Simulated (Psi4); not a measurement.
# C2H4GaN (SMILES N=C=[CH][GaH2]): PBE/def2-SVP (sweep point 4)

Aim: the vertical ionisation energy of C2H4GaN at PBE/def2-SVP (sweep point 4), from 2 runs. 

Program for the calculation: Psi4 1.11.

8 further runs of the same task are left out: 8 that didn't finish.

**1. The system as given**

The species is C2H4GaN (8 atoms), meant as a singlet with charge 0. As SMILES, `N=C=[CH][GaH2]`. The shape is that of a PBE0-D4/def2-TZVP optimisation.

Bond lengths: N1–C2 1.214 Å, C2–C3 1.309 Å, C3–Ga4 1.931 Å, N1–H5 1.014 Å, C3–H6 1.084 Å, Ga4–H7 1.565 Å, Ga4–H8 1.565 Å. Angles: N1–C2–C3 173.8°, C2–C3–Ga4 119.1°, C2–N1–H5 119.2°, C2–C3–H6 118.2°, Ga4–C3–H6 122.7°, C3–Ga4–H7 118.3°, C3–Ga4–H8 118.1°, H7–Ga4–H8 123.7°.

**2. A single-point energy at PBE/def2-SVP (sweep point 4)**

input.in reads:

```
memory 1.6 GB

molecule geom {
  0 1
  N      0.336900     2.061700    -0.854600
  C      0.365600     1.114900    -0.096000
  C      0.472300     0.025700     0.622800
  Ga    -0.381300    -1.593600     0.007200
  H     -0.411400     2.740600    -0.770200
  H      1.040500     0.073900     1.545200
  H     -0.231900    -2.886400     0.876300
  H     -1.190600    -1.536800    -1.330700
  units angstrom
  symmetry c1
}

set puream true
set scf_type pk
set dft_radial_points 99
set dft_spherical_points 590

e, wfn = energy('pbe/def2-SVP', return_wfn=True)
print_variables()
```

Started as:

```
$ psi4 -i input.in -o input.out -n 1
```

input.out:

```text
[...]
  Running in c1 symmetry.
[...]
  Nuclear repulsion =  206.759086002099480
[...]
  Multiplicity = 1
[...]
  Nalpha       = 27
  Nbeta        = 27
[...]
    Number of basis functions: 94
[...]
   @RKS iter   1: -2055.26070171525180   -1.22252e+00   2.82147e-02 DIIS/ADIIS
[...]
   @RKS iter  12: -2057.36152635946746   -1.10862e-07   3.67879e-07 DIIS
[...]
    Orbital Energies [Eh]
    ---------------------
    Doubly Occupied:
       1A   -370.896472     2A    -45.316880     3A    -40.174561
       4A    -40.170684     5A    -40.170514     6A    -14.013778
       7A     -9.967529     8A     -9.894370     9A     -5.263351
      10A     -3.598129    11A     -3.587041    12A     -3.586412
      13A     -0.850873    14A     -0.732927    15A     -0.725824
      16A     -0.724924    17A     -0.724886    18A     -0.721810
      19A     -0.667314    20A     -0.518760    21A     -0.428605
      22A     -0.413032    23A     -0.343793    24A     -0.331775
      25A     -0.263116    26A     -0.260168    27A     -0.216022
[...]
  @RKS Final Energy: -2057.36152635946746
   => Energetics <=
    Nuclear Repulsion Energy =            206.7590860020994796
    One-Electron Energy =               -3273.2607114547399760
    Two-Electron Energy =                1102.8641072720893135
    DFT Exchange-Correlation Energy =     -93.7240081789163781
    Empirical Dispersion Energy =           0.0000000000000000
    VV10 Nonlocal Energy =                  0.0000000000000000
    Total Energy =                      -2057.3615263594674616
[...]
 Multipole Moments:
 ------------------------------------------------------------------------------------
     Multipole            Electronic (a.u.)      Nuclear  (a.u.)        Total (a.u.)
 ------------------------------------------------------------------------------------
 L = 1.  Multiply by 2.5417464519 to convert [e a0] to [Debye]
 Dipole X            :         -1.7453165            1.4401175           -0.3051990
 Dipole Y            :         -6.7143715            7.1772559            0.4628844
 Dipole Z            :          0.1736247            0.1342795            0.3079041
 Magnitude           :                                                    0.6342029
[...]
```

Wall time 23 s (1 thread of Intel Xeon Platinum 8259CL at 2.50GHz (Skylake/Cascade Lake), shared host); peak memory 0.85 GiB.

**3. The doublet cation**

input.in reads:

```
memory 1600 mb

molecule {
  1 2
  N      0.336900     2.061700    -0.854600
  C      0.365600     1.114900    -0.096000
  C      0.472300     0.025700     0.622800
  Ga    -0.381300    -1.593600     0.007200
  H     -0.411400     2.740600    -0.770200
  H      1.040500     0.073900     1.545200
  H     -0.231900    -2.886400     0.876300
  H     -1.190600    -1.536800    -1.330700
  symmetry c1
}

set {
  basis def2-SVP
  reference uks
  puream true
  scf_type pk
  dft_radial_points 99
  dft_spherical_points 590
  maxiter 100
}

e_tot, wfn = energy("pbe", return_wfn=True)
```

Started as:

```
$ psi4 -n 1 input.in input.out
```

input.out:

```text
[...]
  Running in c1 symmetry.
[...]
  Nuclear repulsion =  206.759086002099480
[...]
  Multiplicity = 2
[...]
  Nalpha       = 27
  Nbeta        = 26
[...]
    Number of basis functions: 94
[...]
   @UKS iter   1: -2055.11674649978477   -1.07856e+00   2.76334e-02 ADIIS/DIIS
[...]
   @UKS iter  21: -2057.02757153243010   -4.92250e-08   6.05151e-07 DIIS
[...]
   @S^2 Observed:                7.562184061E-01
[...]
    Orbital Energies [Eh]
    ---------------------
    Alpha Occupied:
       1A   -371.109500     2A    -45.529855     3A    -40.387713
       4A    -40.383970     5A    -40.383042     6A    -14.286677
       7A    -10.227875     8A    -10.173326     9A     -5.476521
      10A     -3.811729    11A     -3.801257    12A     -3.798041
      13A     -1.107394    14A     -0.961063    15A     -0.940689
      16A     -0.940447    17A     -0.937088    18A     -0.934780
      19A     -0.924500    20A     -0.766910    21A     -0.682021
      22A     -0.645640    23A     -0.611494    24A     -0.563099
      25A     -0.494726    26A     -0.493132    27A     -0.455553
    Alpha Virtual:
[...]
  @UKS Final Energy: -2057.02757153243010
   => Energetics <=
    Nuclear Repulsion Energy =            206.7590860020994796
    One-Electron Energy =               -3260.8732263969823180
    Two-Electron Energy =                1090.5097888925618008
    DFT Exchange-Correlation Energy =     -93.4232200301090074
    Empirical Dispersion Energy =           0.0000000000000000
    VV10 Nonlocal Energy =                  0.0000000000000000
    Total Energy =                      -2057.0275715324301018
[...]
 Multipole Moments:
 ------------------------------------------------------------------------------------
     Multipole            Electronic (a.u.)      Nuclear  (a.u.)        Total (a.u.)
 ------------------------------------------------------------------------------------
 L = 1.  Multiply by 2.5417464519 to convert [e a0] to [Debye]
 Dipole X            :         -1.2877170            1.4401175            0.1524006
 Dipole Y            :         -5.3399021            7.1772559            1.8373537
 Dipole Z            :          0.1828769            0.1342795            0.3171563
 Magnitude           :                                                    1.8707439
[...]
```

Run time: 53 s. Hardware: 1 thread of Intel Xeon Platinum 8259CL at 2.50GHz (Skylake/Cascade Lake), shared host; peak memory 0.85 GiB.

**4. Results**

Level: PBE/def2-SVP (sweep point 4).

| quantity | value |
| --- | --- |
| singlet C2H4GaN: total energy | -2057.36153 Eh |
| singlet C2H4GaN: dipole moment | 1.61 D |
| singlet C2H4GaN: HOMO energy | -5.88 eV |
| singlet C2H4GaN: LUMO energy | -2.17 eV |
| singlet C2H4GaN: HOMO–LUMO gap | 3.71 eV |
| doublet cation: total energy | -2057.02757 Eh |
| doublet cation: HOMO energy (highest over α and β) | -12.26 eV |
| doublet cation: LUMO energy (lowest over α and β) | -12.20 eV |
| doublet cation: ⟨S²⟩ | 0.756 |
| vertical ionisation energy (to the doublet cation) | 9.087 eV |

In words: The vertical ionisation energy comes to 9.09 eV (877 kJ/mol). The negative HOMO energy of the first species, 5.88 eV, lies 3.21 eV below that difference.
